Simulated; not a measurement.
# BGa: test of scalar relativity from a Python script

Aim: a test of scalar relativity, for BGa, run from a script.

All numbers are computed with the Python package of the program. The levels of theory stand in the script.

**1. The system**

Bond lengths: Ga1–B2 2.020 Å.

Input file bga.xyz:

```xyz
2

Ga    0.00000    0.00000    0.00000
B     0.00000    0.00000    2.02000
```

**2. Script**

bga_x2c.py

```python
from dataclasses import dataclass
import warnings

import dft as az
import numpy as np


@dataclass
class Options:
    xc: str = "PBE"
    vdw: str = "d3bj"


settings = Options()

warnings.simplefilter("ignore", az.DeckWarning)

molecule = az.Crystal.molecule_from_extxyz("bga.xyz")

calc = (
    molecule.calculation()
    .functional(settings.xc, dispersion=settings.vdw)
    .spin("collinear", total=2)
    .forces()
)
sets = {"none": "cc-pVTZ", "scalar": "cc-pVTZ-DK"}
found = {kind: calc.basis(gaussian=basis).pseudopotentials(relativity=kind).run(threads=1).report for kind, basis in sets.items()}
for kind, each in found.items():
    dipole = 4.803205 * np.linalg.norm(each["charge_distribution"]["dipole_moment_e_ang"])
    print(f"{kind:7s} E = {each['free_energy_ev']:.4f} eV  dipole {dipole:.3f} D  largest force component {np.abs(each['forces_ev_ang']).max():.4f} eV/A")
print(f"relativity lowers the total energy by {found['none']['free_energy_ev'] - found['scalar']['free_energy_ev']:.3f} eV")
```

**3. The input behind the calls**

The package turns the script's settings into the engine's input (first run):

```yaml
crystal:
  periodic: [false, false, false]
  atoms:
    - { symbol: Ga, position_ang: [0.0, 0.0, 0.0] }
    - { symbol: B, position_ang: [0.0, 0.0, 2.02] }
basis:
  gaussian:
    orbitals: cc-pVTZ
hamiltonian:
  xc: pbe
  dispersion: d3bj
  pseudopotentials:
    relativity: none
magnetization:
  spin_polarized: true
  initial_magnetization: 2.0
output:
  forces: true
```

**4. The run**

Command:

```console
python bga_x2c.py
```

The log of the run:

```text
none    E = -53041.6271 eV  dipole 1.671 D  largest force component 0.2143 eV/A
scalar  E = -53559.2932 eV  dipole 1.707 D  largest force component 0.1364 eV/A
relativity lowers the total energy by 517.666 eV
```

Wall time 8.7 s (1 thread of Arm Neoverse V1, shared host); peak memory 0.2 GiB.

**5. Inputs of later runs**

The engine's inputs for the other runs:

Run 2, against run 1:

```diff
@@ -8 +8 @@
-    orbitals: cc-pVTZ
+    orbitals: cc-pVTZ-DK
@@ -13 +13 @@
-    relativity: none
+    relativity: scalar
```

**6. The engine's runs**

From the records of these 2 runs:

```csv
run,basis,relativity,energy (eV),<S²>,SCF cycles,CPU time (s)
1,cc-pVTZ,none,-53041.6271,2.01,45,4
2,cc-pVTZ-DK,scalar,-53559.2932,2.01,45,4.2
```

**7. Results**

| quantity | value |
| --- | --- |
| relativistic lowering of the total energy | 517.666 eV |
| runs compared | 2 |

The total moves by -517.7 eV, nearly all in the cores, and the dipole from 1.67 to 1.71 D. The geometry is a force-field or estimated start, not a minimum of this method. The basis set changes with the Hamiltonian (a set recontracted for scalar relativity), and most of the change in the total lies in the cores. The species is open-shell (spin multiplicity 3). The spin state was assumed, and another may lie lower.
